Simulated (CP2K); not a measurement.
# CH3FSSi (SMILES F[SiH]1CS1): GFN1-xTB

What is the energy difference between two shapes of CH3FSSi at GFN1-xTB? 

The results are computed with CP2K 2026.2.

2 further runs of the same task are left out: 2 set aside as unsound or not needed.

### Step 1. The structure to begin with

CH3FSSi has 7 atoms, charge 0, and is taken as a singlet. SMILES: `F[SiH]1CS1`. Geometry: relaxed at GFN2-xTB.

Bond lengths: F1–Si2 1.606 Å, Si2–C3 1.860 Å, Si2–S4 2.114 Å, C3–S4 1.880 Å, Si2–H5 1.432 Å, C3–H6 1.081 Å, C3–H7 1.079 Å. Some angles: F1–Si2–C3 116.4°, F1–Si2–S4 117.8°, C3–Si2–S4 56.0°, Si2–C3–S4 68.8°, Si2–S4–C3 55.1°, F1–Si2–H5 108.2°, C3–Si2–H5 127.1°, S4–Si2–H5 123.1°, Si2–C3–H6 120.8°, Si2–C3–H7 121.4°.

### Step 2. Energy and gradient at GFN1-xTB

The input, qs.inp:

```
&FORCE_EVAL
  METHOD Quickstep
  &DFT
    &QS
      METHOD XTB
      EPS_DEFAULT 1.0E-10
      &XTB
        GFN_TYPE TBLITE
        &TBLITE
          METHOD GFN1
        &END TBLITE
        CHECK_ATOMIC_CHARGES F
      &END XTB
    &END QS
    &POISSON
      PERIODIC NONE
      POISSON_SOLVER ANALYTIC
    &END POISSON
    &SCF
      SCF_GUESS ATOMIC
      EPS_SCF 1.0E-07
      MAX_SCF 150
      ADDED_MOS 8
      &DIAGONALIZATION
        ALGORITHM STANDARD
      &END DIAGONALIZATION
      &MIXING
        METHOD DIRECT_P_MIXING
        ALPHA 0.4
      &END MIXING
      &SMEAR ON
        METHOD FERMI_DIRAC
        ELECTRONIC_TEMPERATURE [K] 300
      &END SMEAR
    &END SCF
    &PRINT
      &MOMENTS
        PERIODIC F
        REFERENCE COM
        MAX_MOMENT 1
      &END MOMENTS
      &MO ON
        ENERGIES T
        OCCUPATION_NUMBERS T
        NDIGITS 6
        &EACH
          QS_SCF 0
        &END EACH
        ADD_LAST NUMERIC
      &END MO
      &HIRSHFELD OFF
      &END HIRSHFELD
    &END PRINT
  &END DFT
  &SUBSYS
    &CELL
      ABC 14.4 15.4 14.4
      PERIODIC NONE
    &END CELL
    &COORD
      F      0.452710    -1.740460    -1.181830
      Si    -0.182350    -0.885180     0.019460
      C      0.022810     0.961260    -0.079190
      S      1.135390     0.224080     1.245570
      H     -1.309550    -1.603930     0.533620
      H      0.591960     1.412740    -0.879950
      H     -0.710960     1.631490     0.342320
    &END COORD
    &TOPOLOGY
      &CENTER_COORDINATES
      &END CENTER_COORDINATES
    &END TOPOLOGY
  &END SUBSYS
  &PRINT
    &FORCES ON
    &END FORCES
  &END PRINT
&END FORCE_EVAL

&GLOBAL
  PROJECT qs
  RUN_TYPE ENERGY_FORCE
  PRINT_LEVEL MEDIUM
&END GLOBAL
```

On the command line:

```
$ OMP_NUM_THREADS=1 cp2k.psmp -i qs.inp > qs.out 2>&1
```

Standard output:

```text
CP2K| version string:                                       CP2K version 2026.2
[...]
 GLOBAL| Method name                                                        CP2K
[...]
 GLOBAL| Run type                                                   ENERGY_FORCE
[...]
                             - Atoms:                                          7
[...]
                             - Spherical basis functions:                     32
[...]
 Number of electrons:                                                         24
[...]
  *** SCF run converged in    16 steps ***
[...]
  Fermi energy:                                                -0.23533591595579
[...]
 TB_DIPOLE| Moment [Debye]         -1.58020212       0.31239723       0.29122726
 TB_DIPOLE| Derivative [a.u.]       0.00000000       0.00000000       0.00000000
[...]
 ENERGY| Total FORCE_EVAL ( QS ) energy [hartree]            -14.499431077643271
 FORCES| Atomic forces [hartree/bohr]
 FORCES|   Atom     x               y               z               |f|
 FORCES|      1 -6.67532204E-03  3.91877561E-03  8.15282301E-03   1.12421194E-02
 FORCES|      2  2.27844456E-02  5.14186670E-03  7.25348560E-03   2.44577760E-02
 FORCES|      3 -1.50688144E-02 -5.22098359E-03 -1.32306181E-02   2.07214163E-02
 FORCES|      4 -3.97985437E-03 -1.85676089E-02  4.57553542E-04   1.89948598E-02
 FORCES|      5  9.78030044E-04 -3.23235814E-05 -2.25979259E-03   2.46256982E-03
 FORCES|      6  1.29962363E-03  6.32111108E-03 -1.25660710E-03   6.57453636E-03
 FORCES|      7  6.61891503E-04  8.43916271E-03  8.83155663E-04   8.51102411E-03
 FORCES| Sum    -3.53449908E-17  7.80625564E-17 -1.33248447E-16
 FORCES| Total atomic force                                       1.58424050E-16
[...]
```

Wall time 1.2 s (1 thread of AMD EPYC 7R43 (Zen 3), shared host); peak memory 0.19 GiB.

### Step 3. The distorted shape

The input, molecule.inp:

```
&GLOBAL
  PROJECT molecule
  RUN_TYPE ENERGY_FORCE
  PRINT_LEVEL MEDIUM
&END

&FORCE_EVAL
  METHOD QS
  &DFT
    CHARGE 0
    MULTIPLICITY 1
    &QS
      METHOD XTB
      EPS_DEFAULT 1.0E-10
      &XTB
        GFN_TYPE TBLITE
        &TBLITE
          METHOD GFN1
        &END
        CHECK_ATOMIC_CHARGES F
      &END
    &END
    &POISSON
      PERIODIC NONE
      POISSON_SOLVER ANALYTIC
    &END
    &SCF
      SCF_GUESS ATOMIC
      EPS_SCF 1.0E-07
      MAX_SCF 150
      ADDED_MOS 8
      &DIAGONALIZATION
        ALGORITHM STANDARD
      &END
      &MIXING
        METHOD DIRECT_P_MIXING
        ALPHA 0.4
      &END
      &SMEAR ON
        METHOD FERMI_DIRAC
        ELECTRONIC_TEMPERATURE [K] 300
      &END
    &END
    &PRINT
      &MOMENTS
        PERIODIC F
        REFERENCE COM
        MAX_MOMENT 1
      &END
      &MO ON
        ENERGIES T
        OCCUPATION_NUMBERS T
        NDIGITS 6
        &EACH
          QS_SCF 0
        &END
        ADD_LAST NUMERIC
      &END
      &HIRSHFELD OFF
      &END
    &END
  &END
  &SUBSYS
    &CELL
      ABC [angstrom] 14.5 15.4 14.4
      PERIODIC NONE
    &END
    &COORD
      F      0.556203    -1.858799    -1.195069
      Si    -0.200226    -0.877350     0.014473
      C      0.125592     0.981188    -0.071851
      S      1.129844     0.228292     1.229763
      H     -1.417674    -1.609105     0.556262
      H      0.639601     1.369659    -0.897526
      H     -0.564225     1.555808     0.202466
    &END
    &TOPOLOGY
      &CENTER_COORDINATES
      &END
    &END
  &END
  &PRINT
    &FORCES ON
    &END
  &END
&END
```

On the command line:

```
$ OMP_NUM_THREADS=1 cp2k.psmp -i molecule.inp -o molecule.out
```

Standard output:

```text
CP2K| version string:                                       CP2K version 2026.2
[...]
 GLOBAL| Method name                                                        CP2K
[...]
 GLOBAL| Run type                                                   ENERGY_FORCE
[...]
                             - Atoms:                                          7
[...]
                             - Spherical basis functions:                     32
[...]
 Number of electrons:                                                         24
[...]
  *** SCF run converged in    18 steps ***
[...]
  Fermi energy:                                                -0.25170195248088
[...]
 TB_DIPOLE| Moment [Debye]         -1.85732367       0.75489624       0.56038411
 TB_DIPOLE| Derivative [a.u.]       0.00000000       0.00000000       0.00000000
[...]
 ENERGY| Total FORCE_EVAL ( QS ) energy [hartree]            -14.461691178227673
 FORCES| Atomic forces [hartree/bohr]
 FORCES|   Atom     x               y               z               |f|
 FORCES|      1 -2.69416710E-02  2.79334295E-02  3.65442107E-02   5.33067487E-02
 FORCES|      2  2.57547644E-02 -2.38483144E-02 -9.89465990E-03   3.64685382E-02
 FORCES|      3  5.72080186E-02 -1.02402042E-01 -6.36855774E-02   1.33472051E-01
 FORCES|      4  8.94065590E-03 -2.81245836E-02  1.93421711E-02   3.52852252E-02
 FORCES|      5  2.22777849E-02  1.15793168E-02 -1.26883511E-02   2.81313798E-02
 FORCES|      6  2.04412342E-02  1.31456556E-02 -2.10242700E-02   3.21352181E-02
 FORCES|      7 -1.07680787E-01  1.01716539E-01  5.14064765E-02   1.56792959E-01
 FORCES| Sum    -1.24900090E-16 -5.55111512E-17 -6.93889390E-17
 FORCES| Total atomic force                                       1.53285176E-16
[...]
```

It took 1.4 s on 1 thread of AMD EPYC 7R43 (Zen 3), shared host; peak memory 0.18 GiB.

### Step 4. Summary of results

Level: GFN1-xTB.

| quantity | value |
| --- | --- |
| first shape: total energy | -14.49943 Eh |
| first shape: dipole moment (from atomic charges alone) | 1.64 D |
| first shape: HOMO energy | -10.99 eV |
| first shape: LUMO energy | -5.51 eV |
| first shape: HOMO–LUMO gap | 5.49 eV |
| first shape: largest force on an atom | 1.258 eV/Å |
| distorted shape: total energy | -14.46169 Eh |
| distorted shape: dipole moment (from atomic charges alone) | 2.08 D |
| distorted shape: HOMO energy | -10.86 eV |
| distorted shape: LUMO energy | -5.95 eV |
| distorted shape: HOMO–LUMO gap | 4.90 eV |
| distorted shape: largest force on an atom | 8.063 eV/Å |
| energy change with the atoms displaced | 1.027 eV |

What this shows: With the atoms displaced the energy rises by 1.03 eV (99 kJ/mol). The first shape isn't relaxed at this level, so the change isn't measured from a minimum. The largest force (first shape) is 1.26 eV/Å: the shape isn't a stationary point for this species at this level. The dipole (first shape) comes from point charges on the atoms alone, without atomic dipoles, so it is partial. The dipole (distorted shape) comes from point charges on the atoms alone, without atomic dipoles, so it is partial.
